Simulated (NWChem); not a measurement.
# trans-dichloroethylene (C2H2Cl2); SMILES Cl/C=C/Cl

Computed with NWChem. Each level has its own optimisation; frequencies are unscaled.

```json
[
 {"level": "B3LYP/3-21G", "r C–Cl (Å)": "1.829", "r C–C (Å)": "1.315", "r C–H (Å)": "1.078", "highest harmonic frequency (cm⁻¹)": "3292", "lowest (cm⁻¹)": "203", "zero-point energy (kcal/mol)": "21.1"},
 {"level": "LDA (Slater exchange, VWN5)/def2-SVP", "r C–Cl (Å)": "1.711", "r C–C (Å)": "1.338", "r C–H (Å)": "1.104", "highest harmonic frequency (cm⁻¹)": "3130", "lowest (cm⁻¹)": "215", "zero-point energy (kcal/mol)": "20.6"},
 {"level": "PBE0/def2-SVP", "r C–Cl (Å)": "1.720", "r C–C (Å)": "1.333", "r C–H (Å)": "1.092", "highest harmonic frequency (cm⁻¹)": "3245", "lowest (cm⁻¹)": "220", "zero-point energy (kcal/mol)": "21.3"}
]
```
